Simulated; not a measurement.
# C7N: a trial structure relaxed, part 3 of 3

The task: take a trial cell of C7N to zero force and stress.

DFT PBE, scalar-relativistic, plane waves, PAW. Earlier steps stand in the parts before.

## (7) Full relaxation

The end of the coarse run is made exact in the group found at a tolerance of 0.06 Å and reduced to its primitive cell.

The input, input.yaml:

```yaml
crystal:
  lattice:
    - [0.0, 3.093736882, 3.093736882]
    - [3.093736882, 0.0, 3.093736882]
    - [3.093736882, 3.093736882, 0.0]
  atoms:
    - { symbol: C, position: [0.5, 0.0, 0.0] }
    - { symbol: C, position: [0.0, 0.5, 0.5] }
    - { symbol: C, position: [0.0, 0.5, 0.0] }
    - { symbol: C, position: [0.5, 0.0, 0.5] }
    - { symbol: C, position: [0.0, 0.0, 0.5] }
    - { symbol: C, position: [0.5, 0.5, 0.0] }
    - { symbol: C, position: [0.5, 0.5, 0.5] }
    - { symbol: "N", position: [0.0, 0.0, 0.0] }
basis:
  ecutwfc: 420
kpoints:
  mp_grid: { grid: [10, 10, 10] }
hamiltonian:
  xc: pbe
scf:
  occupations: { method: gaussian, width: 0.1 }
output:
  forces: true
  stress: true
  eigenvalues: true
relax:
  adjacent_minimum: "off"
  f_tol: 0.01
  max_steps: 80
  cell: { stress_tol: 0.05 }
```

Started as:

```console
$ dft run input.yaml --threads 1 --pin off --max-ram 2048MiB --backend cpu --events-out ev --progress --plain --runs-dir out
```

The program printed:

```text
Warning: RAYON_NUM_THREADS=1 ignored (pool sized by the plan → 1); use --threads N
Engine: dft, x86_64-unknown-linux-gnu
Pseudopotentials: kind: paw
Pseudopotential: C, paw, valence charge 4, recommended cutoff 420 eV (normal), C.paw
Pseudopotential: N, paw, valence charge 5, recommended cutoff 420 eV (normal), N.paw
Functional definition: PBE
  parameter kappa = 0.804
  parameter beta = 0.06672455060314922
  exchange = pbe_x(kappa = kappa, mu = beta*pi^2/3)
  correlation = pbe_c(beta = beta)
Crystal: 8 atoms, lattice volume = 59.222 Å³
Basis set: ecut = 420 eV, 1139 PW (Γ), exchange–correlation on 60×60×60 points (8 copies of the dense FFT grid, shifted against one another)
Bands: 25, of which v1, the nominal top of the filled ones, is band 17 counted from 1 (16 counted from 0)
Symmetry: 48 space group operations
Space group: Fm-3m (ITA 225), of the structure as read, at distance tolerance 3.9e-5 Å
k-points: 47 of 1000
Non-local potential: C, projectors of the file, l = 0: 2, l = 1: 2, l = 2: 1
Non-local potential: N, projectors of the file, l = 0: 2, l = 1: 2, l = 2: 1
PAW form: soft (Blöchl's): semilocal exchange-correlation on the pseudo side does not see the compensation charge
PAW one-centre angular grid: C, 110 points (default); XC on 64 Gauss nodes
PAW one-centre angular grid: N, 110 points (default); XC on 64 Gauss nodes
Initial density: superposition of atomic densities (neutral atoms: chi_scale 0, normalization atom), corrected by the library's trained network
Initial wavefunctions: pseudopotential atomic-orbital guess
Functional: x = pbe(κ = 0.804, μ = 0.2195149727645171), c = pbe(β = 0.06672455060314922)
SCF iter   1: F=—  HF=-2104.238268 eV  |F-HF|=—  |Δ(HF+E_count)|=         —  Δρ=4.94e-3  dr2=1.92e-2  ethr=1.77e-3  ⟨swp⟩=5.0  Hψ=4679  notcnv=0
preconditioner: auto → none  [insulator: Δε(μ)=0.100 eV  Ē_g=9.368 eV  σ=0.100 eV  W_gap=0.51  n_scr=14 (ndim 8)  ℏωp=27.7 eV  f_vac=0.000  D(μ)=2.16/eV (n_scr^D=14)  ε∞_Penn≈9.8]
SCF iter   2: F=—  HF=-2104.233742 eV  |F-HF|=—  |Δ(HF+E_count)|=   4.53e-3  Δρ=1.77e-3  dr2=1.92e-3  ethr=5.81e-5  ⟨swp⟩=1.0  Hψ=1551  notcnv=0
SCF iter   3: F=—  HF=-2104.233936 eV  |F-HF|=—  |Δ(HF+E_count)|=   1.94e-4  Δρ=2.70e-4  dr2=1.24e-5  ethr=5.81e-6  ⟨swp⟩=2.1  Hψ=1471  notcnv=0
SCF iter   4: F=—  HF=-2104.233965 eV  |F-HF|=—  |Δ(HF+E_count)|=   2.92e-5  Δρ=2.58e-5  dr2=3.33e-7  ethr=3.75e-8  ⟨swp⟩=2.2  Hψ=1804  notcnv=0
iter 5 did not close the SCF: its close was put off for the readings that it lacked (scf_convergence_deferred on its scf_iter line)
SCF iter   5: F=-2104.233965 eV  HF=-2104.233965 eV  |F-HF|=1.20e-9  |Δ(HF+E_count)|=   1.56e-8  Δρ=4.87e-6  dr2=7.14e-9  ethr=1.01e-9  ⟨swp⟩=2.4  Hψ=1663  notcnv=0
SCF iter   6: F=-2104.233965 eV  HF=-2104.233965 eV  |F-HF|=2.86e-11  |Δ(HF+E_count)|=   3.62e-9  Δρ=4.41e-7  dr2=8.93e-11  ethr=2.16e-11  ⟨swp⟩=4.2  Hψ=4104  notcnv=0
SCF 1 converged in 6 iterations: F = -2104.233965 eV  dr2 = 8.93e-11
relax step   1: F+E_penalty+E_count = -2104.23396538 eV  Δ(F+E_penalty+E_count) = +0.000e0 eV  max|allowed force component| = 3.435e-30 eV/Å  Δτ_max = 0.0000 Å  P = +0.122 GPa  Ω = 59.222 Å³  (6 SCF iters, dr2 threshold 1.00e-7 eV, accepted)
Crystal: 8 atoms, lattice volume = 59.249 Å³
Initial density: handed on by an earlier stage of this run
Initial wavefunctions: those handed on with the density
iter 1 solved again at ethr=2.27e-9 eV; its pass at ethr=3.10e-3 eV (dr2=7.50e-7 eV) is discarded
SCF iter   1: F=—  HF=-2104.233873 eV  |F-HF|=—  |Δ(HF+E_count)|=         —  Δρ=2.76e-5  dr2=7.12e-7  ethr=2.27e-9  ⟨swp⟩=2.1  Hψ=5985  notcnv=0
preconditioner: auto → Kerker (q_TF=auto, 2.475 Å⁻¹)  [metal: Δε(μ)=0.083 eV  Ē_g=9.364 eV  σ=0.100 eV  W_gap=0.43  n_scr=14 (ndim 8)  ℏωp=27.7 eV  f_vac=0.000  D(μ)=2.22/eV (n_scr^D=14)]
SCF iter   2: F=—  HF=-2104.233873 eV  |F-HF|=—  |Δ(HF+E_count)|=   1.55e-8  Δρ=1.60e-5  dr2=2.49e-7  ethr=2.16e-9  ⟨swp⟩=1.0  Hψ=1175  notcnv=0
iter 3 did not close the SCF: its close was put off for the readings that it lacked (scf_convergence_deferred on its scf_iter line)
SCF iter   3: F=-2104.233873 eV  HF=-2104.233873 eV  |F-HF|=2.71e-10  |Δ(HF+E_count)|=   3.53e-8  Δρ=1.82e-6  dr2=1.79e-9  ethr=7.54e-10  ⟨swp⟩=1.6  Hψ=1461  notcnv=0
iter 4 did not close the SCF: its close was put off for the readings that it lacked (scf_convergence_deferred on its scf_iter line)
SCF iter   4: F=-2104.233873 eV  HF=-2104.233873 eV  |F-HF|=7.28e-12  |Δ(HF+E_count)|=  3.14e-11  Δρ=2.70e-7  dr2=3.40e-11  ethr=5.43e-12  ⟨swp⟩=2.6  Hψ=1995  notcnv=0
iter 5 did not close the SCF: its close was put off for the readings that it lacked (scf_convergence_deferred on its scf_iter line)
SCF iter   5: F=-2104.233873 eV  HF=-2104.233873 eV  |F-HF|=0.00e0  |Δ(HF+E_count)|=  3.18e-12  Δρ=4.80e-8  dr2=8.20e-13  ethr=1.00e-12  ⟨swp⟩=1.0  Hψ=1175  notcnv=0
iter 6 did not close the SCF: its close was put off for the readings that it lacked (scf_convergence_deferred on its scf_iter line)
SCF iter   6: F=-2104.233873 eV  HF=-2104.233873 eV  |F-HF|=0.00e0  |Δ(HF+E_count)|=  9.09e-13  Δρ=9.47e-9  dr2=3.36e-14  ethr=1.00e-12  ⟨swp⟩=1.0  Hψ=1175  notcnv=0
SCF iter   7: F=-2104.233873 eV  HF=-2104.233873 eV  |F-HF|=0.00e0  |Δ(HF+E_count)|=    0.00e0  Δρ=1.22e-9  dr2=6.93e-16  ethr=1.00e-12  ⟨swp⟩=1.0  Hψ=2542  notcnv=0
SCF 2 converged in 7 iterations: F = -2104.233873 eV  dr2 = 6.93e-16
relax step   2: F+E_penalty+E_count = -2104.23387306 eV  Δ(F+E_penalty+E_count) = +9.232e-5 eV  max|allowed force component| = 3.174e-30 eV/Å  Δτ_max = 0.0000 Å  P = +0.050 GPa  Ω = 59.249 Å³  energy of the carried Pulay correction = -1.068e-4 eV  (7 SCF iters, dr2 threshold 3.71e-8 eV, accepted)
Crystal: 8 atoms, lattice volume = 59.267 Å³
iter 1 solved again at ethr=1.11e-9 eV; its pass at ethr=3.10e-3 eV (dr2=3.68e-7 eV) is discarded
SCF iter   1: F=—  HF=-2104.233801 eV  |F-HF|=—  |Δ(HF+E_count)|=         —  Δρ=1.92e-5  dr2=3.49e-7  ethr=1.11e-9  ⟨swp⟩=2.1  Hψ=5968  notcnv=0
preconditioner: auto → Kerker (q_TF=auto, 2.475 Å⁻¹)  [metal: Δε(μ)=0.082 eV  Ē_g=9.362 eV  σ=0.100 eV  W_gap=0.43  n_scr=14 (ndim 8)  ℏωp=27.7 eV  f_vac=0.000  D(μ)=2.22/eV (n_scr^D=14)]
SCF iter   2: F=—  HF=-2104.233801 eV  |F-HF|=—  |Δ(HF+E_count)|=   3.75e-9  Δρ=1.11e-5  dr2=1.22e-7  ethr=1.06e-9  ⟨swp⟩=1.0  Hψ=1175  notcnv=0
iter 3 did not close the SCF: its close was put off for the readings that it lacked (scf_convergence_deferred on its scf_iter line)
SCF iter   3: F=-2104.233801 eV  HF=-2104.233801 eV  |F-HF|=1.48e-10  |Δ(HF+E_count)|=   1.73e-8  Δρ=1.27e-6  dr2=8.93e-10  ethr=3.69e-10  ⟨swp⟩=1.6  Hψ=1459  notcnv=0
iter 4 did not close the SCF: its close was put off for the readings that it lacked (scf_convergence_deferred on its scf_iter line)
SCF iter   4: F=-2104.233801 eV  HF=-2104.233801 eV  |F-HF|=3.64e-12  |Δ(HF+E_count)|=  1.09e-11  Δρ=1.89e-7  dr2=1.58e-11  ethr=2.71e-12  ⟨swp⟩=2.4  Hψ=1916  notcnv=0
iter 5 did not close the SCF: its close was put off for the readings that it lacked (scf_convergence_deferred on its scf_iter line)
SCF iter   5: F=-2104.233801 eV  HF=-2104.233801 eV  |F-HF|=4.55e-13  |Δ(HF+E_count)|=  9.09e-13  Δρ=3.36e-8  dr2=4.02e-13  ethr=1.00e-12  ⟨swp⟩=1.0  Hψ=1175  notcnv=0
iter 6 did not close the SCF: its close was put off for the readings that it lacked (scf_convergence_deferred on its scf_iter line)
SCF iter   6: F=-2104.233801 eV  HF=-2104.233801 eV  |F-HF|=0.00e0  |Δ(HF+E_count)|=  4.55e-13  Δρ=6.61e-9  dr2=1.68e-14  ethr=1.00e-12  ⟨swp⟩=1.0  Hψ=1175  notcnv=0
SCF iter   7: F=-2104.233801 eV  HF=-2104.233801 eV  |F-HF|=4.55e-13  |Δ(HF+E_count)|=    0.00e0  Δρ=8.54e-10  dr2=3.37e-16  ethr=1.00e-12  ⟨swp⟩=1.0  Hψ=2539  notcnv=0
SCF 3 converged in 7 iterations: F = -2104.233801 eV  dr2 = 3.37e-16
relax step   3: F+E_penalty+E_count = -2104.23380117 eV  Δ(F+E_penalty+E_count) = +7.188e-5 eV  max|allowed force component| = 3.577e-30 eV/Å  Δτ_max = 0.0000 Å  P = +0.000 GPa  Ω = 59.267 Å³  energy of the carried Pulay correction = -1.816e-4 eV  (7 SCF iters, dr2 threshold 6.30e-9 eV, accepted)
Initial wavefunctions: pseudopotential atomic-orbital guess (no wavefunctions were taken with the density)
iter 1 solved again at ethr=1.20e-8 eV; its pass at ethr=3.10e-3 eV (dr2=3.95e-6 eV) is discarded
SCF iter   1: F=—  HF=-2104.234180 eV  |F-HF|=—  |Δ(HF+E_count)|=         —  Δρ=9.27e-6  dr2=7.70e-9  ethr=1.20e-8  ⟨swp⟩=3.1  Hψ=7880  notcnv=0
SCF iter   2: F=—  HF=-2104.234180 eV  |F-HF|=—  |Δ(HF+E_count)|=   1.07e-7  Δρ=4.94e-6  dr2=2.21e-9  ethr=2.33e-11  ⟨swp⟩=2.4  Hψ=1990  notcnv=0
iter 3 did not close the SCF: its close was put off for the readings that it lacked (scf_convergence_deferred on its scf_iter line)
SCF iter   3: F=-2104.234180 eV  HF=-2104.234180 eV  |F-HF|=9.55e-12  |Δ(HF+E_count)|=   5.10e-9  Δρ=3.04e-7  dr2=1.81e-11  ethr=6.70e-12  ⟨swp⟩=2.0  Hψ=1950  notcnv=0
iter 4 did not close the SCF: its close was put off for the readings that it lacked (scf_convergence_deferred on its scf_iter line)
SCF iter   4: F=-2104.234180 eV  HF=-2104.234180 eV  |F-HF|=0.00e0  |Δ(HF+E_count)|=  1.36e-11  Δρ=3.38e-8  dr2=2.91e-13  ethr=1.00e-12  ⟨swp⟩=1.0  Hψ=1175  notcnv=0
iter 5 did not close the SCF: its close was put off for the readings that it lacked (scf_convergence_deferred on its scf_iter line)
SCF iter   5: F=-2104.234180 eV  HF=-2104.234180 eV  |F-HF|=9.09e-13  |Δ(HF+E_count)|=  9.09e-13  Δρ=5.85e-9  dr2=1.27e-14  ethr=1.00e-12  ⟨swp⟩=1.0  Hψ=1175  notcnv=0
iter 6 did not close the SCF: its close was put off for the readings that it lacked (scf_convergence_deferred on its scf_iter line)
SCF iter   6: F=-2104.234180 eV  HF=-2104.234180 eV  |F-HF|=4.55e-13  |Δ(HF+E_count)|=  4.55e-13  Δρ=1.06e-9  dr2=3.46e-16  ethr=1.00e-12  ⟨swp⟩=1.0  Hψ=1175  notcnv=0
SCF iter   7: F=-2104.234180 eV  HF=-2104.234180 eV  |F-HF|=9.09e-13  |Δ(HF+E_count)|=    0.00e0  Δρ=2.03e-10  dr2=2.88e-17  ethr=1.00e-12  ⟨swp⟩=1.0  Hψ=2538  notcnv=0
SCF 4 converged in 7 iterations: F = -2104.234180 eV  dr2 = 2.88e-17
relax step   4: F+E_penalty+E_count = -2104.23418031 eV  Δ(F+E_penalty+E_count) = -3.791e-4 eV  max|allowed force component| = 2.543e-30 eV/Å  Δτ_max = 0.0000 Å  P = +0.008 GPa  Ω = 59.267 Å³  stress off target by 7.60e-3 GPa  SCF on the basis re-selected at this cell (its energy is not comparable with the rows above)  (7 SCF iters)
basis re-selected at this cell: Δ(F+E_penalty+E_count) = -3.791e-4 eV, ΔP = +0.008 GPa vs the last step (what re-selecting the basis moved, of the pressure what is left beyond the Pulay correction that the steps carried, after the strain that the cell walked since its last selection, with what the two solves' SCF thresholds leave and, on support functions, any second-order correction that the steps lacked; it is no measure of the basis error at this ecutwfc). This SCF's stress stands 7.60e-3 GPa from its target on what of the cell is left free (relax.cell.stress_tol is 5.00e-2 GPa) and its largest allowed force component is 2.54e-30 eV/Å (relax.f_tol is 1.00e-2 eV/Å): within both
SCF converged after 7 iterations
Free energy (F): -2104.234180 eV
Harris-Foulkes:  -2104.234180 eV  (|F-HF|=9.09e-13)
Internal energy: -2104.223064 eV  (E = F + TS)
E sigma→0 (E₀):  -2104.228622 eV
Entropy (-TS):   -0.011117 eV (-1.390 meV/atom)
Fermi energy:    9.996644 eV
--- Per-component energies (eV) ---
  E_band       = 92.901940
  E_kinetic    = 656.894322
  E_local      = -442.371835  (includes V_loc(G=0)·N_el)
  E_nonlocal   = 249.835231
  E_hartree    = 71.940418
  E_xc         = -379.852195
  E_vxc        = -471.278089  (∫ρ·V_xc dr)
  E_paw        = -804.588820  (= ΣΔE_a)
  E_vpaw       = -44.058607  (= ΣTr[D̂ρ^β])
  E_aug_tail   = 0.000082  (compensation charges beyond the density's cutoff)
  E_ewald      = -1456.080268
  E_smearing   = -0.011117  (= −TS)
  E_closure    = -0.000000  (closes the sum)
  Σ components = -2104.234180   (vs F -2104.234180, Δ=0.00e0)
--- Forces (eV/Å), atoms counted from 1 ---
  atom   1  C      0.00000000    -0.00000000     0.00000000
  atom   2  C      0.00000000    -0.00000000     0.00000000
  atom   3  C      0.00000000    -0.00000000    -0.00000000
  atom   4  C      0.00000000     0.00000000    -0.00000000
  atom   5  C      0.00000000    -0.00000000     0.00000000
  atom   6  C      0.00000000    -0.00000000     0.00000000
  atom   7  C      0.00000000    -0.00000000     0.00000000
  atom   8  N     -0.00000000     0.00000000    -0.00000000
  max |Σ_I F_I| component: 9.24e-30 eV/Å
--- Stress (GPa, compression-positive) ---
        0.007600       0.000000       0.000000
        0.000000       0.007600       0.000000
        0.000000      -0.000000       0.007600
  P = ⅓ Tr σ = 0.0076 GPa (0.076 kbar)
--- Band table (eV; the first three rows and the last of 47) ---
  k-point 0: bands = ["-8.9595", "-2.4080", "0.6824", "0.6824", "0.6824", "1.4929", "1.4929", "1.4929", "1.5467", "3.3076", "3.3076", "3.3076", "3.3326", "4.5170", "4.5170", "11.3783", "11.3783", "11.3783", "12.2795", "12.2795", "12.2795", "15.0698", "15.0698", "15.0698", "16.1524"]
  k-point 1: bands = ["-8.8656", "-2.6146", "-0.4212", "0.4391", "0.4391", "1.6405", "1.9095", "1.9095", "2.3824", "2.7153", "2.7153", "2.9503", "4.4560", "5.2303", "5.2303", "11.0368", "11.3164", "11.3164", "12.0605", "12.0605", "12.3531", "14.8011", "14.9984", "14.9984", "15.9238"]
  k-point 2: bands = ["-8.5855", "-3.3130", "-1.3353", "0.1487", "0.1487", "1.3159", "1.8856", "1.8856", "2.4986", "2.7283", "2.7283", "4.7636", "5.7476", "6.3773", "6.3773", "10.1730", "10.7569", "10.7569", "11.9383", "11.9383", "12.5722", "14.0581", "14.7534", "14.7534", "15.2623"]
  k-point 46: bands = ["-6.2497", "-4.7218", "-4.3655", "-4.0796", "-0.0901", "0.8852", "2.0091", "2.6181", "6.4767", "6.6861", "7.1379", "7.1478", "7.5976", "7.6400", "7.7772", "7.9873", "10.8085", "11.1484", "11.1888", "11.7074", "12.1230", "12.1443", "12.1681", "12.5277", "12.6479"]
--- Relaxed structure (3 steps of the walk, 3 accepted, 1 SCFs on fresh bases) ---
  F+E_penalty+E_count = -2104.23418031 eV   max|allowed force component| = 2.543e-30 eV/Å   (the final SCF, on the basis selected at the relaxed cell)
  cell:  # Å, volume = 59.2674 Å³
    - [-4.203681927138861e-34, 3.094535109038465, 3.094535109038465]
    - [3.094535109038465, -4.854411690421987e-34, 3.094535109038465]
    - [3.094535109038465, 3.094535109038465, -5.233454624607361e-35]
  atoms:
    - { symbol: C, position: [0.5, 0.0, 0.0] }
    - { symbol: C, position: [0.0, 0.5, 0.5] }
    - { symbol: C, position: [0.0, 0.5, 0.0] }
    - { symbol: C, position: [0.5, 0.0, 0.5] }
    - { symbol: C, position: [-4.2051837333589956e-36, -4.2051837333589956e-36, 0.5] }
    - { symbol: C, position: [0.5, 0.5, 0.0] }
    - { symbol: C, position: [0.5, 0.5, 0.5] }
    - { symbol: N, position: [1.643324323094479e-37, -1.744646824718064e-37, -1.725648855648223e-37] }
```

Wall time 16 s (1 thread of Intel Xeon Platinum 8275CL at 3.00GHz (Skylake/Cascade Lake), shared host); peak memory 0.42 GiB.

The steps of the relaxation:

| step | energy from step 1 (eV/cell) | largest force component (eV/Å) | pressure (GPa) | volume (Å³) |
| --- | --- | --- | --- | --- |
| 1 | 0.0000 | 0.0000 | 0.12 | 59.22 |
| 2 | 0.0001 | 0.0000 | 0.05 | 59.25 |
| 3 | 0.0002 | 0.0000 | 0.00 | 59.27 |
| 4 | -0.0002 | 0.0000 | 0.01 | 59.27 |

Step 1 is the start. Step 4 repeats the geometry before it on a plane-wave basis chosen anew for that cell, so its energy need not be comparable with the rows above.

Lengths and angles in the start's conventional setting:

|  | before | after | change |
| --- | --- | --- | --- |
| a (Å) | 6.187 | 6.189 | 0.0 % |
| b (Å) | 6.187 | 6.189 | 0.0 % |
| c (Å) | 6.187 | 6.189 | 0.0 % |
| volume (Å³/atom) | 7.40 | 7.41 | +0.1 % |
| shortest distance (Å) | 2.188 | 2.188 | 0.0 % |
| space group (0.01 Å) | Fm-3m | Fm-3m | same |

Forces and stress were held to the start's 48 operations: a distortion of lower symmetry was not tested.

## (8) Changing settings: basis.precision f64, eigensolver.kind davidson

Edit input.yaml of step 7 so:

```diff
@@ -16,2 +16,3 @@
   ecutwfc: 420
+  precision: f64
 kpoints:
@@ -22,6 +23,7 @@
   occupations: { method: gaussian, width: 0.1 }
+  eigensolver: { kind: davidson }
 output:
   forces: true
+  eigenvalues: true
   stress: true
-  eigenvalues: true
 relax:
```

Started as:

```console
$ dft run input.yaml --threads 1 --pin off --max-ram 2048MiB --backend cpu --events-out ev --progress --plain --runs-dir out
```

The program printed (excerpt; [...] marks lines left out):

```text
Warning: RAYON_NUM_THREADS=1 ignored (pool sized by the plan → 1); use --threads N
[...]
[... 4 set-up lines as earlier in the session ...]
[...]
Crystal: 8 atoms, lattice volume = 59.222 Å³
[...]
    - { symbol: C, position: [0.0, 0.49999999999999994, 0.0] }
    - { symbol: C, position: [0.49999999999999994, 0.0, 0.4999999999999999] }
    - { symbol: C, position: [4.1522074287662615e-36, 4.1522074287662615e-36, 0.49999999999999994] }
    - { symbol: C, position: [0.49999999999999994, 0.49999999999999994, 0.0] }
    - { symbol: C, position: [0.49999999999999994, 0.49999999999999994, 0.49999999999999994] }
    - { symbol: N, position: [1.6939855742576018e-37, -1.7383141686860161e-37, -1.617993698040901e-37] }
```

Run time: 18 s. Hardware: 1 thread of Intel Xeon Platinum 8275CL at 3.00GHz (Skylake/Cascade Lake), shared host; peak memory 0.4 GiB.

```
    run     ending  energy change  pressure (GPa)  gap (eV)  force (eV/Å)  cycles  time
 step 7  converged              0             0.0      0.00          0.00       -  16 s
variant  converged   0.0 meV/atom             0.0      0.00          0.00       -  18 s
```

With the changed arithmetic precision and solver the energy agrees within 0.5 meV/atom.

## (9) What came out

What follows sums up all 3 parts. Changes of volume or cell count from the first structure of part 1.

| quantity | value |
| --- | --- |
| symmetry at the end (tolerance 0.05 Å) | space group Fm-3m (No. 225) |
| conventional cell | a = 6.189 Å, b = 6.189 Å, c = 6.189 Å, α = 90.00°, β = 90.00°, γ = 90.00° |
| volume | 7.41 Å³/atom |
| energy over the elements (uncorrected; H, N, O, F and Cl as molecules) | +4.55 eV/atom |
| gap on the mesh | none (metal) |

**Reading.** The space group Fm-3m (No. 225) is kept, and the volume per atom shrinks by 36.4 % from the first guess. With a positive formation energy it can't be a ground state. No finished test with a distortion of lower symmetry is shown, so the end may be a saddle point. A spin-polarised run here lost its starting moments, which speaks against magnetism, though one start doesn't rule it out. Other magnetic orders were not searched.
